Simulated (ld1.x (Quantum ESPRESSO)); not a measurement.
# Pseudopotential generation for Tm: TM, PBE

Aim: build the potential from the settings below, then test how well it stands in for the atom: other configurations, scattering, ghost states and the plane-wave cutoff that it needs.

Method: ld1.x (Quantum ESPRESSO) 7.5, PBE, scalar-relativistic.

## 1. Starting point

Typed settings, in words:

* element: thulium (Tm, Z = 69)
* type: norm-conserving Troullier–Martins (Kleinman–Bylander form)
* frozen core: [Xe]
* valence charge: 15
* reference configuration: 4f13 5d0 6s2 6p0
* partial waves: 6s (bound): rc 2.50 bohr; 6p (bound, empty): rc 4.20 bohr; 5d (bound, empty): rc 2.70 bohr; 4f (bound): rc 1.30 bohr
* local potential: the f channel
* core correction: not asked for

## 2. The generation run

Input file Tm.in:

```
 &input
   title='Tm', zed=69., rel=1, dft='PBE', iswitch=3,
   config='[Xe] 4f13 5d0 6s2 6p0',
   nld=4, rlderiv=4.55, eminld=-2.0, emaxld=5.0, deld=0.02
 /
 &inputp
   pseudotype=2, tm=.true., lloc=3,
   nlcc=.false.,
   file_pseudopw='Tm.UPF', file_wfcaegen='ae.wfc', file_wfcncgen='nc.wfc', file_beta='beta', file_chi='chi'
 /
4
6S  1  0   2.00   0.00  2.50  2.50  0.0
6P  2  1   0.00   0.00  4.20  4.20  0.0
5D  3  2   0.00   0.00  2.70  2.70  0.0
4F  4  3  13.00   0.00  1.30  1.30  0.0
 &test
   configts(1)='4f13 5d0 6s2 6p0'
 /
```

Launch:

```sh
$ ld1.x < Tm.in > Tm.out
```

Output in Tm.out (without the banner and most projector matrices):

```text
     Program LD1 v.7.5
     --------------------------- All-electron run ----------------------------

     Tm
     scalar relativistic calculation

     atomic number is 69.00
     dft =PBE   lsd =0 sic =0 latt =0  beta=0.20 tr2=1.0E-14
     Exchange-correlation= PBE
                           (   1   4   3   4   0   0   0)
     mesh =1269 r(mesh) = 101.07810 a.u. xmin = -7.00 dx = 0.01250
     1 Ry =  13.60569312 eV, c = 137.03599908

     n l     nl                  e(Ry)          e(Ha)          e(eV)
     1 0     1S 1( 2.00)     -4357.8710     -2178.9355    -59291.8555
     2 0     2S 1( 2.00)      -735.2324      -367.6162    -10003.3462
     2 1     2P 1( 6.00)      -649.0993      -324.5496     -8831.4458
     3 0     3S 1( 2.00)      -165.2394       -82.6197     -2248.1968
     3 1     3P 1( 6.00)      -139.1623       -69.5812     -1893.3997
     4 0     4S 1( 2.00)       -32.5497       -16.2749      -442.8614
     4 1     4P 1( 6.00)       -23.9831       -11.9915      -326.3060
     3 2     3D 1(10.00)      -106.9927       -53.4964     -1455.7104
     5 0     5S 1( 2.00)        -3.9229        -1.9615       -53.3744
     5 1     5P 1( 6.00)        -1.9771        -0.9886       -26.9003
     4 2     4D 1(10.00)       -12.6128        -6.3064      -171.6056
     4 3     4F 1(13.00)        -0.2272        -0.1136        -3.0906
     5 2     5D 1( 0.00)        -0.0579        -0.0290        -0.7884
     6 0     6S 1( 2.00)        -0.2847        -0.1424        -3.8741
     6 1     6P 1( 0.00)        -0.0823        -0.0411        -1.1196

     final scf error:  8.8E-15 reached in  29 iterations

     Etot =  -27134.947358 Ry,  -13567.473679 Ha, -369189.766667 eV

     Ekin =   29498.065845 Ry,   14749.032923 Ha,  401341.631609 eV
     Encl =  -66698.679213 Ry,  -33349.339606 Ha, -907481.761078 eV
     Eh   =   10635.946522 Ry,    5317.973261 Ha,  144709.424448 eV
     Exc  =    -570.280512 Ry,    -285.140256 Ha,   -7759.061647 eV

     normalization and overlap integrals

     s(1S/1S) =  1.000000  <r> =   0.0200  <r2> =    0.0005  r(max) =   0.0126
     s(2S/2S) =  1.000000  <r> =   0.0849  <r2> =    0.0085  r(max) =   0.0718
     s(2P/2P) =  1.000000  <r> =   0.0754  <r2> =    0.0069  r(max) =   0.0588
     s(3S/3S) =  1.000000  <r> =   0.2209  <r2> =    0.0558  r(max) =   0.2026
     s(3P/3P) =  1.000000  <r> =   0.2203  <r2> =    0.0562  r(max) =   0.2001
     s(4S/4S) =  1.000000  <r> =   0.4978  <r2> =    0.2798  r(max) =   0.4623
     s(4P/4P) =  1.000000  <r> =   0.5284  <r2> =    0.3178  r(max) =   0.4860
     s(3D/3D) =  1.000000  <r> =   0.1999  <r2> =    0.0469  r(max) =   0.1638
     s(5S/5S) =  1.000000  <r> =   1.2303  <r2> =    1.7071  r(max) =   1.0952
     s(5P/5P) =  1.000000  <r> =   1.4735  <r2> =    2.4818  r(max) =   1.2566
     s(4D/4D) =  1.000000  <r> =   0.5716  <r2> =    0.3795  r(max) =   0.4983
     s(4F/4F) =  1.000001  <r> =   0.8112  <r2> =    0.9293  r(max) =   0.4983
     s(5D/5D) =  1.000000  <r> =   3.7898  <r2> =   19.1453  r(max) =   2.1242
     s(6S/6S) =  1.000000  <r> =   3.9716  <r2> =   18.0393  r(max) =   3.3314
     s(6P/6P) =  1.000000  <r> =   5.8760  <r2> =   40.1292  r(max) =   4.6688

     ------------------------ End of All-electron run ------------------------

     --------------------- Generating NC pseudopotential ---------------------

      Generating local pot.: lloc=3, matching radius rcloc =   1.3000

      Wfc   6S  rcut= 2.499  Using Troullier-Martins method

      Wfc   6P  rcut= 4.224  Using Troullier-Martins method

      Wfc   5D  rcut= 2.694  Using Troullier-Martins method

     ------------------- End of pseudopotential generation -------------------

     [... the all-electron block is printed once more ...]


     Computing logarithmic derivative in   4.52521
     Computing logarithmic derivative in   4.52521
     Computing the partial wave expansion
     R is outside the sphere for l=    0 j= 0.00
     R is outside the sphere for l=    1 j= 0.00
     R is outside the sphere for l=    2 j= 0.00
       no projector for channel:   3

     ---------------------- Testing the pseudopotential ----------------------

     Tm
     scalar relativistic calculation

     atomic number is 69.00   valence charge is 15.00
     dft =PBE   lsd =0 sic =0 latt =0  beta=0.20 tr2=1.0E-14
     mesh =1269 r(mesh) = 101.07810 xmin = -7.00 dx = 0.01250

     n l     nl             e AE (Ry)        e PS (Ry)    De AE-PS (Ry)
     4 3     4F   1(13.00)       -0.22716       -0.22716       -0.00000
     3 2     5D   1( 0.00)       -0.05795       -0.05795       -0.00000
     1 0     6S   1( 2.00)       -0.28474       -0.28474       -0.00000
     2 1     6P   1( 0.00)       -0.08229       -0.08229       -0.00000

     eps = 3.0E-15  iter = 58

     Etot =  -27134.947358 Ry,  -13567.473679 Ha, -369189.766667 eV
     Etotps =  -195.563571 Ry,     -97.781786 Ha,   -2660.777934 eV

     Ekin =     429.684747 Ry,     214.842373 Ha,    5846.158806 eV
     Encl =    -799.132181 Ry,    -399.566090 Ha,  -10872.747213 eV
     Ehrt =     200.042288 Ry,     100.021144 Ha,    2721.713976 eV
     Ecxc =     -27.021284 Ry,     -13.510642 Ha,    -367.643302 eV
     Epseu=       0.862859 Ry,       0.431430 Ha,      11.739799 eV

     ---------------------- End of pseudopotential test ----------------------
```

It took 3.4 s on 1 thread of Neoverse-V2, shared host. This counts the later configuration tests of the new file too.

Partial waves on a coarse radial grid (AE all-electron, PS pseudo):

```
r (bohr)    6s AE   6s PS    6p AE   6p PS
   0.210  -0.0643  0.0314  -0.0401  0.0014
   0.420   0.1446  0.0611   0.0956  0.0057
   0.630  -0.0614  0.0875  -0.0034  0.0129
   0.840  -0.2259  0.1102  -0.1196  0.0232
   1.050  -0.2355  0.1306  -0.1687  0.0367
   1.260  -0.1451  0.1522  -0.1593  0.0537
   1.470  -0.0138  0.1804  -0.1143  0.0743
   1.680   0.1215  0.2212  -0.0520  0.0986
   1.890   0.2426  0.2785   0.0159  0.1267
   2.100   0.3427  0.3494   0.0830  0.1583
   2.310   0.4207  0.4209   0.1457  0.1929
   2.520   0.4783  0.4783   0.2026  0.2294
   2.730   0.5183  0.5183   0.2530  0.2665
   2.940   0.5435  0.5435   0.2969  0.3028
   3.150   0.5565  0.5565   0.3347  0.3367
   3.360   0.5596  0.5596   0.3664  0.3669
   3.570   0.5545  0.5545   0.3924  0.3924
   3.780   0.5428  0.5428   0.4129  0.4129
   3.990   0.5259  0.5259   0.4283  0.4283
   4.200   0.5049  0.5049   0.4390  0.4390
   4.410   0.4811  0.4811   0.4456  0.4456
   4.620   0.4554  0.4554   0.4484  0.4484
   4.830   0.4285  0.4285   0.4479  0.4479
   5.040   0.4013  0.4013   0.4448  0.4448
   5.250   0.3742  0.3742   0.4393  0.4393
   5.460   0.3476  0.3476   0.4321  0.4321
```

## 3. Configuration tests

Input file Tm.test.in:

```
 &input
   title='Tm', zed=69., rel=1, dft='PBE', iswitch=2,
   config='[Xe] 4f13 5d0 6s2 6p0'
 /
 &test
   file_pseudo='Tm.UPF', nconf=8,
   configts(1)='4f13 5d0 6s2 6p0',
   configts(2)='4f13 5d0 6s1 6p0',
   configts(3)='4f13 5d0 6s0 6p0',
   configts(4)='4f12 5d0 6s0 6p0',
   configts(5)='4f14 5d0 6s0 6p0',
   configts(6)='4f11 5d0 6s0 6p0',
   configts(7)='4f13 5d0 6s0 6p1',
   configts(8)='4f13 5d0 6s1.5 6p0'
 /
```

Launch:

```sh
$ ld1.x < Tm.test.in > Tm.test.out
```

Tm.test.out, the pseudopotential blocks, each with the warnings that came before it:

```text
     ---------------------- Testing the pseudopotential ----------------------

     Tm
     scalar relativistic calculation

     atomic number is 69.00   valence charge is 15.00
     dft =PBE   lsd =0 sic =0 latt =0  beta=0.20 tr2=1.0E-14
     mesh =1269 r(mesh) = 101.07810 xmin = -7.00 dx = 0.01250

     n l     nl             e AE (Ry)        e PS (Ry)    De AE-PS (Ry)
     4 3     4F   1(13.00)       -0.22716       -0.22716       -0.00000
     3 2     5D   1( 0.00)       -0.05795       -0.05795       -0.00000
     1 0     6S   1( 2.00)       -0.28474       -0.28474       -0.00000
     2 1     6P   1( 0.00)       -0.08229       -0.08229       -0.00000

     eps = 4.0E-15  iter = 56

     Etot =  -27134.947358 Ry,  -13567.473679 Ha, -369189.766667 eV
     Etotps =  -195.563571 Ry,     -97.781785 Ha,   -2660.777932 eV

     Ekin =     429.684747 Ry,     214.842373 Ha,    5846.158804 eV
     Encl =    -799.132180 Ry,    -399.566090 Ha,  -10872.747209 eV
     Ehrt =     200.042287 Ry,     100.021144 Ha,    2721.713975 eV
     Ecxc =     -27.021284 Ry,     -13.510642 Ha,    -367.643301 eV
     Epseu=       0.862859 Ry,       0.431430 Ha,      11.739799 eV

     ---------------------- End of pseudopotential test ----------------------

     ---------------------- Testing the pseudopotential ----------------------

     Tm
     [...]
     n l     nl             e AE (Ry)        e PS (Ry)    De AE-PS (Ry)
     4 3     4F   1(13.00)       -0.71642       -0.71385       -0.00257
     3 2     5D   1( 0.00)       -0.48238       -0.47863       -0.00375
     1 0     6S   1( 1.00)       -0.67366       -0.66778       -0.00588  !
     2 1     6P   1( 0.00)       -0.40459       -0.40181       -0.00278

     eps = 7.8E-15  iter = 50

     Etot =  -27134.472786 Ry,  -13567.236393 Ha, -369183.309784 eV
     Etotps =  -195.090592 Ry,     -97.545296 Ha,   -2654.342728 eV
     dEtot_ae =       0.474572 Ry
     dEtot_ps =       0.472979 Ry,   Delta E=       0.001593 Ry

     [...]
     ---------------------- End of pseudopotential test ----------------------

     BEWARE! Errors in PS-KS equations
     Warning: n=1, l=0 expected 0 nodes, found 5
     Warning: n=2, l=1 expected 0 nodes, found 6
     Warning: n=3, l=2 expected 0 nodes, found 4
     ---------------------- Testing the pseudopotential ----------------------

     Tm
     [...]
     n l     nl             e AE (Ry)        e PS (Ry)    De AE-PS (Ry)
     4 3     4F   1(13.00)       -1.29020       -0.63705       -0.65315  !
     3 2     5D   1( 0.00)       -0.98717       -0.98717        0.00000
     1 0     6S   1( 0.00)       -1.10751       -1.10751        0.00000
     2 1     6P   1( 0.00)       -0.76244       -0.76244        0.00000

     eps = 1.2E-22  iter =  6

     Etot =  -27133.583487 Ry,  -13566.791744 Ha, -369171.210254 eV
     Etotps =    -8.281632 Ry,      -4.140816 Ha,    -112.677342 eV
     dEtot_ae =       1.363871 Ry
     dEtot_ps =     187.281939 Ry,   Delta E=    -185.918068 Ry

     [...]
     ---------------------- End of pseudopotential test ----------------------

     ---------------------- Testing the pseudopotential ----------------------

     Tm
     [...]
     n l     nl             e AE (Ry)        e PS (Ry)    De AE-PS (Ry)
     4 3     4F   1(12.00)       -2.62687       -2.79742        0.17055  !
     3 2     5D   1( 0.00)       -1.83937       -1.91136        0.07199  !
     1 0     6S   1( 0.00)       -1.76110       -1.75750       -0.00360
     2 1     6P   1( 0.00)       -1.31400       -1.31400        0.00000

     eps = 7.1E-15  iter = 17

     Etot =  -27131.641578 Ry,  -13565.820789 Ha, -369144.789227 eV
     Etotps =  -192.207622 Ry,     -96.103811 Ha,   -2615.117919 eV
     dEtot_ae =       3.305781 Ry
     dEtot_ps =       3.355949 Ry,   Delta E=      -0.050168 Ry

     [...]
     ---------------------- End of pseudopotential test ----------------------

     BEWARE! Errors in PS-KS equations
     ---------------------- Testing the pseudopotential ----------------------

     Tm
     [...]
     n l     nl             e AE (Ry)        e PS (Ry)    De AE-PS (Ry)
     4 3     4F   1(14.00)       -0.47597       -0.00000       -0.47597  !
     3 2     5D   1( 0.00)       -0.50819       -0.50819        0.00000
     1 0     6S   1( 0.00)       -0.72923       -0.72923        0.00000
     2 1     6P   1( 0.00)       -0.45542       -0.45542        0.00000

     eps = 8.0E-15  iter = 61

     Etot =  -27156.756969 Ry,  -13578.378484 Ha, -369486.501531 eV
     Etotps =   -56.640630 Ry,     -28.320315 Ha,    -770.635033 eV
     dEtot_ae =     -21.809610 Ry
     dEtot_ps =     138.922941 Ry,   Delta E=    -160.732551 Ry

     [...]
     ---------------------- End of pseudopotential test ----------------------

     ---------------------- Testing the pseudopotential ----------------------

     Tm
     [...]
     n l     nl             e AE (Ry)        e PS (Ry)    De AE-PS (Ry)
     4 3     4F   1(11.00)       -4.16766       -4.58838        0.42072  !
     3 2     5D   1( 0.00)       -2.81781       -2.81781        0.00000
     1 0     6S   1( 0.00)       -2.49707       -2.74896        0.25189  !
     2 1     6P   1( 0.00)       -1.95602       -1.95602        0.00000

     eps = 3.7E-16  iter = 11

     Etot =  -27128.256327 Ry,  -13564.128164 Ha, -369098.730550 eV
     Etotps =  -188.533874 Ry,     -94.266937 Ha,   -2565.134038 eV
     dEtot_ae =       6.691031 Ry
     dEtot_ps =       7.029697 Ry,   Delta E=      -0.338665 Ry

     [...]
     ---------------------- End of pseudopotential test ----------------------

     ---------------------- Testing the pseudopotential ----------------------

     Tm
     [...]
     n l     nl             e AE (Ry)        e PS (Ry)    De AE-PS (Ry)
     4 3     4F   1(13.00)       -0.82331       -0.83050        0.00719  !
     3 2     5D   1( 0.00)       -0.56283       -0.55564       -0.00719  !
     1 0     6S   1( 0.00)       -0.73553       -0.72220       -0.01332  !
     2 1     6P   1( 1.00)       -0.46086       -0.45625       -0.00461

     eps = 3.0E-15  iter = 50

     Etot =  -27134.200772 Ry,  -13567.100386 Ha, -369179.608838 eV
     Etotps =  -194.824480 Ry,     -97.412240 Ha,   -2650.722084 eV
     dEtot_ae =       0.746587 Ry
     dEtot_ps =       0.739091 Ry,   Delta E=       0.007495 Ry

     [...]
     ---------------------- End of pseudopotential test ----------------------

     ---------------------- Testing the pseudopotential ----------------------

     Tm
     [...]
     n l     nl             e AE (Ry)        e PS (Ry)    De AE-PS (Ry)
     4 3     4F   1(13.00)       -0.46000       -0.45881       -0.00119
     3 2     5D   1( 0.00)       -0.25812       -0.25723       -0.00089
     1 0     6S   1( 1.50)       -0.47252       -0.47134       -0.00118
     2 1     6P   1( 0.00)       -0.23604       -0.23586       -0.00018

     eps = 6.0E-15  iter = 56

     Etot =  -27134.758705 Ry,  -13567.379353 Ha, -369187.199910 eV
     Etotps =  -195.375092 Ry,     -97.687546 Ha,   -2658.213548 eV
     dEtot_ae =       0.188653 Ry
     dEtot_ps =       0.188479 Ry,   Delta E=       0.000174 Ry

     [...]
     ---------------------- End of pseudopotential test ----------------------
```

2 tests gave no usable energy difference (4f13 5d0 6s0 6p0; 4f14 5d0 6s0 6p0).

Excitation and ionisation energies from 4f13 5d0 6s2 6p0, with the error of the potential.

| valence configuration | charge | ΔE all-electron (eV) | error AE − PS (meV) |
| --- | --- | --- | --- |
| 4f13 5d0 6s1 6p0 | +1 | 6.457 | +22 |
| 4f12 5d0 6s0 6p0 | +3 | 44.977 | -683 |
| 4f11 5d0 6s0 6p0 | +4 | 91.036 | -4608 |
| 4f13 5d0 6s0 6p1 | +1 | 10.158 | +102 |
| 4f13 5d0 6s1.5 6p0 | +0.5 | 2.567 | +2.4 |

## 4. Scattering by logarithmic derivatives

Taken from the files of the generation run. The phase is arctan(r·u′/u) with u = r·R, unwrapped, with energies in Ry. A pole is an energy at which the radial function vanishes at the test radius. The pseudo phase is shifted by a multiple of π to meet the all-electron one at the reference energy. Levels narrower than the energy grid can be missing from the poles. The last column is the largest difference on the grid between −1 and +1 Ry.

| channel | radius (bohr) | reference (Ry) | poles AE | poles PS | window around the reference with phases within 0.05 rad (Ry) | largest difference near zero (rad) |
| --- | --- | --- | --- | --- | --- | --- |
| s | 4.53 | -0.28 | 0.11, 2.73 | 0.10, 1.57, 3.85 | below 0.6 | 0.355 |
| p | 4.53 | -0.08 | -1.97, 0.70, 3.55 | 0.65, 2.50 | -2.0 to 1.0 | 0.034 |
| d | 4.53 | -0.06 | 0.12, 1.89 | 0.12, 0.93, 1.94 | below 0.6 | 0.625 |
| f | 4.53 | -0.23 | -0.23, 1.53, 3.86 | -0.23, 1.54, 3.99 | below 2.3 | 0.011 |

Phases (rad) along the scan:

| E (Ry) | d AE | d PS | p AE | p PS |
| --- | --- | --- | --- | --- |
| -2.00 | 1.413 | 1.413 | 1.373 | -1.739 |
| -1.52 | 1.389 | 1.389 | -1.766 | -1.768 |
| -1.04 | 1.348 | 1.348 | -1.819 | -1.821 |
| -0.56 | 1.254 | 1.254 | -1.954 | -1.956 |
| -0.08 | -0.393 | -0.393 | -3.010 | -3.010 |
| 0.40 | -1.863 | -1.867 | -4.572 | -4.582 |
| 0.88 | -3.602 | -4.227 | -4.768 | -4.802 |
| 1.36 | -4.554 | -7.672 | -4.921 | -5.204 |
| 1.84 | -4.702 | -7.834 | -5.591 | -7.609 |
| 2.32 | -4.792 | -7.923 | -7.533 | -7.819 |
| 2.80 | -4.933 | -8.047 | -7.749 | -7.907 |
| 3.28 | -6.035 | -8.754 | -7.825 | -8.014 |
| 3.76 | -7.617 | -10.711 | -7.874 | -8.482 |
| 4.24 | -7.766 | -10.894 | -7.923 | -10.654 |
| 4.72 | -7.826 | -10.959 | -7.998 | -10.876 |

## 5. Cutoff and ghost test in a Bessel basis

A separate test, outside the generator: the pseudo-atom's Hamiltonian at the reference potential is diagonalised in spherical Bessel functions j_l(qr) that vanish at 20 bohr, with q² up to the cutoff.

All-electron valence levels (Ry): 6s -0.2847, 6p -0.0823, 5d -0.0580, 4f -0.2272. The lowest levels of each channel (Ry) by cutoff; the last column sums, over occupied levels, occupation times the distance from the level at 400 Ry. A positive value at high cutoff is not a bound level.

| cutoff (Ry) | s #1 | s #2 | s #3 | p #1 | p #2 | p #3 | d #1 | f #1 | Σ f·Δε (mRy) |
| --- | --- | --- | --- | --- | --- | --- | --- | --- | --- |
| 8 | -12.1149 | -0.2793 | 0.0018 | -2.2955 | -0.0822 | 0.0490 | -0.0227 | 0.0971 | 4225.9 |
| 15 | -23.0872 | -0.2843 | 0.0014 | -9.1417 | -0.0822 | 0.0489 | -0.0535 | 0.0971 | 4216.0 |
| 25 | -32.2862 | -0.2846 | -0.0060 | -18.5736 | -0.0822 | 0.0489 | -0.0579 | 0.0971 | 4215.1 |
| 40 | -41.5512 | -2.7177 | -0.2847 | -29.0801 | -0.0822 | 0.0488 | -0.0579 | 0.0971 | 4215.0 |
| 55 | -46.2007 | -6.0342 | -0.2847 | -35.6959 | -0.0822 | 0.0486 | -0.0579 | 0.0971 | 4214.9 |
| 90 | -50.0886 | -11.5555 | -0.2848 | -41.5119 | -1.1975 | -0.0822 | -0.0579 | 0.0970 | 4214.7 |
| 120 | -50.6021 | -13.5770 | -0.2848 | -42.5950 | -2.6040 | -0.0822 | -0.0579 | 0.0970 | 4214.2 |
| 180 | -50.6566 | -14.4115 | -0.2848 | -42.7544 | -3.3751 | -0.0822 | -0.0579 | -0.1796 | 617.9 |
| 260 | -50.6619 | -14.4266 | -0.2848 | -42.7572 | -3.4147 | -0.0822 | -0.0579 | -0.2267 | 5.9 |
| 400 | -50.6635 | -14.4299 | -0.2848 | -42.7589 | -3.4165 | -0.0822 | -0.0579 | -0.2272 | 0.0 |

The sum stays within 10 mRy from 260 Ry and within 1 mRy only somewhere over 300 Ry. The sum leaves out empty levels, which can need more. Ghost test: ghost states, bound below the all-electron valence or empty levels of the same l: s at -689.3 eV, p at -581.8 eV, s at -196.3 eV, p at -46.5 eV.

## 6. Outcome

| quantity | value |
| --- | --- |
| cutoffs for 10 and 1 mRy, occupied levels | 260 Ry and over 300 Ry |
| bound ghosts | s at -689.31 eV, p at -581.76 eV, s at -196.33 eV, p at -46.48 eV |
| largest test error (AE − PS) | -4608 meV, for 4f11 5d0 6s0 6p0 (2 tests unsolved) |
| largest phase difference near zero energy, channels read | 0.625 rad |

In words: A bound ghost (s, p) makes it unfit for use: electrons can fall into a state that the atom doesn't have. The worst unpolarised test, 4f11 5d0 6s0 6p0, is off by 4608 meV on 91.0 eV; by total energies transferability rates as poor. That test lies far up in energy; among those under 40 eV, nearer to bonding, the largest error is 102 meV. Of the tests 2 gave no usable energy difference, which is a warning in itself. By its cutoff, 260 Ry for the looser tolerance, it is very hard. The tighter tolerance needs over 300 Ry, and converged work needs a cutoff nearer that. The slowest occupied level is 4f: taken alone it needs 260 Ry to come within 1 mRy, against 12 Ry for 6s. Of the channels read, d scatters worst near zero energy, by up to 0.62 rad. The pseudo curves have poles with no partner nearby in the atom's: s at 1.57 Ry, d at 0.93 Ry. At positive energy that is a spurious or a displaced resonance.
